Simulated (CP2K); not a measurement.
**CH4GeO (SMILES O=[CH][GeH3]) at GFN2-xTB**

Aim: the energy change on altering one bond length of CH4GeO at GFN2-xTB, from 2 runs. 

The calculation is run with CP2K 2026.2.

5 further runs of the same task are left out: 1 that didn't finish, 4 set aside as unsound or not needed.

### 1 Starting point

The species is CH4GeO (7 atoms), meant as a singlet with charge 0. SMILES: `O=[CH][GeH3]`. The shape comes from GFN2-xTB, which is rough for such elements, and wasn't checked as a minimum.

Bond lengths: O1–C2 1.197 Å, C2–Ge3 1.992 Å, C2–H4 1.112 Å, Ge3–H5 1.495 Å, Ge3–H6 1.495 Å, Ge3–H7 1.489 Å. Angles: O1–C2–Ge3 124.5°, O1–C2–H4 120.0°, Ge3–C2–H4 115.5°, C2–Ge3–H5 109.6°, C2–Ge3–H6 109.6°, C2–Ge3–H7 112.0°, H5–Ge3–H6 106.1°, H5–Ge3–H7 109.7°, H6–Ge3–H7 109.7°.

### 2 Energy and gradient at GFN2-xTB

The input, gas.inp:

```
&GLOBAL
   PROJECT gas
   RUN_TYPE ENERGY_FORCE
   PRINT_LEVEL MEDIUM
&END GLOBAL

&FORCE_EVAL
   METHOD QUICKSTEP
   &DFT
      &QS
         METHOD XTB
         EPS_DEFAULT 1.0E-10
         &XTB
            GFN_TYPE TBLITE
            &TBLITE
               METHOD GFN2
            &END TBLITE
            CHECK_ATOMIC_CHARGES F
         &END XTB
      &END QS
      &POISSON
         PERIODIC NONE
         POISSON_SOLVER ANALYTIC
      &END POISSON
      &SCF
         SCF_GUESS ATOMIC
         EPS_SCF 1.0E-07
         MAX_SCF 150
         ADDED_MOS 8
         &DIAGONALIZATION
            ALGORITHM STANDARD
         &END DIAGONALIZATION
         &MIXING
            METHOD DIRECT_P_MIXING
            ALPHA 0.4
         &END MIXING
         &SMEAR ON
            METHOD FERMI_DIRAC
            ELECTRONIC_TEMPERATURE [K] 300
         &END SMEAR
      &END SCF
      &PRINT
         &MOMENTS
            PERIODIC F
            REFERENCE COM
            MAX_MOMENT 1
         &END MOMENTS
         &MO ON
            ENERGIES T
            OCCUPATION_NUMBERS T
            NDIGITS 6
            &EACH
               QS_SCF 0
            &END EACH
            ADD_LAST NUMERIC
         &END MO
         &HIRSHFELD OFF
         &END HIRSHFELD
      &END PRINT
   &END DFT
   &SUBSYS
      &CELL
         ABC 19.3 19.7 18.3
         PERIODIC NONE
      &END CELL
      &COORD
         UNIT bohr
         O      0.4300828    -3.9255092     0.7401301
         C     -0.8102768    -2.0933441     0.2662057
         Ge     0.5910685     1.3736041    -0.1670896
         H     -2.8916967    -2.2634006     0.0378134
         H     -0.1014972     2.3620443    -2.7214513
         H     -0.6049013     3.1219598     1.7017929
         H      3.3872207     1.4246456     0.1425987
      &END COORD
      &TOPOLOGY
         &CENTER_COORDINATES
         &END CENTER_COORDINATES
      &END TOPOLOGY
   &END SUBSYS
   &PRINT
      &FORCES ON
      &END FORCES
   &END PRINT
&END FORCE_EVAL
```

Launch:

```console
$ OMP_NUM_THREADS=1 cp2k.psmp -i gas.inp > gas.out 2>&1
```

The program printed:

```text
CP2K| version string:                                       CP2K version 2026.2
[...]
 GLOBAL| Method name                                                        CP2K
[...]
 GLOBAL| Run type                                                   ENERGY_FORCE
[...]
                             - Atoms:                                          7
[...]
                             - Spherical basis functions:                     21
[...]
 Number of electrons:                                                         18
[...]
  *** SCF run converged in    15 steps ***
[...]
  Fermi energy:                                                -0.32524522413936
[...]
 TB_DIPOLE| Moment [Debye]         -0.62137247       2.10807569      -0.44467777
 TB_DIPOLE| Derivative [a.u.]       0.00000000       0.00000000       0.00000000
[...]
 ENERGY| Total FORCE_EVAL ( QS ) energy [hartree]            -10.114114382883445
 FORCES| Atomic forces [hartree/bohr]
 FORCES|   Atom     x               y               z               |f|
 FORCES|      1 -3.10818510E-04  4.76900948E-04 -1.26276894E-04   5.83085340E-04
 FORCES|      2  8.59280690E-05 -4.51122540E-04  8.18691174E-05   4.66473721E-04
 FORCES|      3  9.31512705E-05 -1.32627763E-05 -4.52943898E-05   1.04425295E-04
 FORCES|      4  1.64578583E-04 -3.72689478E-05  5.10713171E-05   1.76304747E-04
 FORCES|      5 -6.31688605E-06  6.28295170E-06  5.38643075E-06   1.04111559E-05
 FORCES|      6 -1.15281924E-05  2.27475161E-06  9.52803159E-06   1.51280237E-05
 FORCES|      7 -1.49943346E-05  1.61956136E-05  2.37163873E-05   3.23974535E-05
 FORCES| Sum     2.60191581E-17 -1.89667618E-17 -5.70256461E-17
 FORCES| Total atomic force                                       6.54878535E-17
[...]
```

Run time: 0.42 s. Hardware: 1 thread of Arm Neoverse N1, shared host; peak memory 0.14 GiB.

### 3 The distorted shape

The input, gas.inp:

```
&FORCE_EVAL
    METHOD QS
    &DFT
        CHARGE 0
        MULTIPLICITY 1
        &QS
            METHOD XTB
            EPS_DEFAULT 1.0E-10
            &XTB
                GFN_TYPE TBLITE
                &TBLITE
                    METHOD GFN2
                &END TBLITE
                CHECK_ATOMIC_CHARGES F
            &END XTB
        &END QS
        # isolated system
        &POISSON
            PERIODIC NONE
            POISSON_SOLVER ANALYTIC
        &END POISSON
        # SCF settings
        &SCF
            SCF_GUESS ATOMIC
            EPS_SCF 1.0E-07
            MAX_SCF 150
            ADDED_MOS 8
            &DIAGONALIZATION
                ALGORITHM STANDARD
            &END DIAGONALIZATION
            &MIXING
                METHOD DIRECT_P_MIXING
                ALPHA 0.4
            &END MIXING
            &SMEAR ON
                METHOD FERMI_DIRAC
                ELECTRONIC_TEMPERATURE [K] 300
            &END SMEAR
        &END SCF
        # extra output
        &PRINT
            &MOMENTS
                PERIODIC F
                REFERENCE COM
                MAX_MOMENT 1
            &END MOMENTS
            &MO ON
                ENERGIES T
                OCCUPATION_NUMBERS T
                NDIGITS 6
                &EACH
                    QS_SCF 0
                &END EACH
                ADD_LAST NUMERIC
            &END MO
            &HIRSHFELD OFF
            &END HIRSHFELD
        &END PRINT
    &END DFT
    &SUBSYS
        &CELL
            ABC [angstrom] 19.3 19.7 18.8
            PERIODIC NONE
        &END CELL
        &COORD
            UNIT bohr
            O      0.6725044    -4.2714954     1.6342408
            C     -0.5678551    -2.4393303     1.1603164
            Ge     0.8334902     1.0276179     0.7270211
            H     -2.6492751    -2.6093867     0.9319241
            H     -0.1014972     2.3620443    -2.7214513
            H     -0.3624797     2.7759737     2.5959035
            H      3.6296423     1.0786595     1.0367094
        &END COORD
        &TOPOLOGY
            &CENTER_COORDINATES
            &END CENTER_COORDINATES
        &END TOPOLOGY
    &END SUBSYS
    # extra output
    &PRINT
        &FORCES ON
        &END FORCES
    &END PRINT
&END FORCE_EVAL

&GLOBAL
    PROJECT_NAME gas
    RUN_TYPE ENERGY_FORCE
    PRINT_LEVEL MEDIUM
&END GLOBAL
```

Launch:

```console
$ OMP_NUM_THREADS=1 cp2k.psmp -i gas.inp -o gas.out
```

The program printed:

```text
CP2K| version string:                                       CP2K version 2026.2
[...]
 GLOBAL| Method name                                                        CP2K
[...]
 GLOBAL| Run type                                                   ENERGY_FORCE
[...]
                             - Atoms:                                          7
[...]
                             - Spherical basis functions:                     21
[...]
 Number of electrons:                                                         18
[...]
  *** SCF run converged in    17 steps ***
[...]
  Fermi energy:                                                -0.33781629688195
[...]
 TB_DIPOLE| Moment [Debye]         -0.42472292       1.70562818       0.39082770
 TB_DIPOLE| Derivative [a.u.]       0.00000000       0.00000000       0.00000000
[...]
 ENERGY| Total FORCE_EVAL ( QS ) energy [hartree]            -10.082292199094695
 FORCES| Atomic forces [hartree/bohr]
 FORCES|   Atom     x               y               z               |f|
 FORCES|      1  1.28368747E-03  2.89221796E-03  2.06088649E-04   3.17100154E-03
 FORCES|      2 -4.44318278E-03 -4.31748548E-03 -1.80576687E-03   6.45316574E-03
 FORCES|      3 -1.11017083E-02  1.12241850E-02 -4.01666363E-02   4.31577215E-02
 FORCES|      4  5.29850106E-04  2.11419119E-04  2.38495033E-04   6.18319545E-04
 FORCES|      5  1.07624057E-02 -1.52307480E-02  4.07544600E-02   4.48188696E-02
 FORCES|      6 -2.79293879E-03  4.31812586E-03  1.73477354E-03   5.42735270E-03
 FORCES|      7  5.76188657E-03  9.02285591E-04 -9.61414063E-04   5.91081831E-03
 FORCES| Sum     2.94902991E-17 -1.96023753E-16  1.33682128E-16
 FORCES| Total atomic force                                       2.39093916E-16
[...]
```

Run time: 0.42 s. Hardware: 1 thread of Arm Neoverse N1, shared host; peak memory 0.14 GiB.

### 4 What came out

At GFN2-xTB:

```
                                                          quantity         value
                                         first shape: total energy  -10.11411 Eh
            first shape: dipole moment (from atomic charges alone)        2.24 D
                                          first shape: HOMO energy     -10.81 eV
                                          first shape: LUMO energy      -7.95 eV
                                        first shape: HOMO–LUMO gap       2.85 eV
                             first shape: largest force on an atom    0.030 eV/Å
                                     distorted shape: total energy  -10.08229 Eh
        distorted shape: dipole moment (from atomic charges alone)        1.80 D
                                      distorted shape: HOMO energy     -10.88 eV
                                      distorted shape: LUMO energy      -8.30 eV
                                    distorted shape: HOMO–LUMO gap       2.59 eV
                         distorted shape: largest force on an atom    2.305 eV/Å
energy change with the Ge3–H5 bond stretched from 1.495 to 2.018 Å      0.866 eV
```

What this shows: With the Ge3–H5 bond stretched from 1.495 to 2.018 Å the energy rises by 0.87 eV (83.5 kJ/mol). The dipole (first shape) comes from point charges on the atoms alone, without atomic dipoles, so it is partial. The dipole (distorted shape) comes from point charges on the atoms alone, without atomic dipoles, so it is partial.
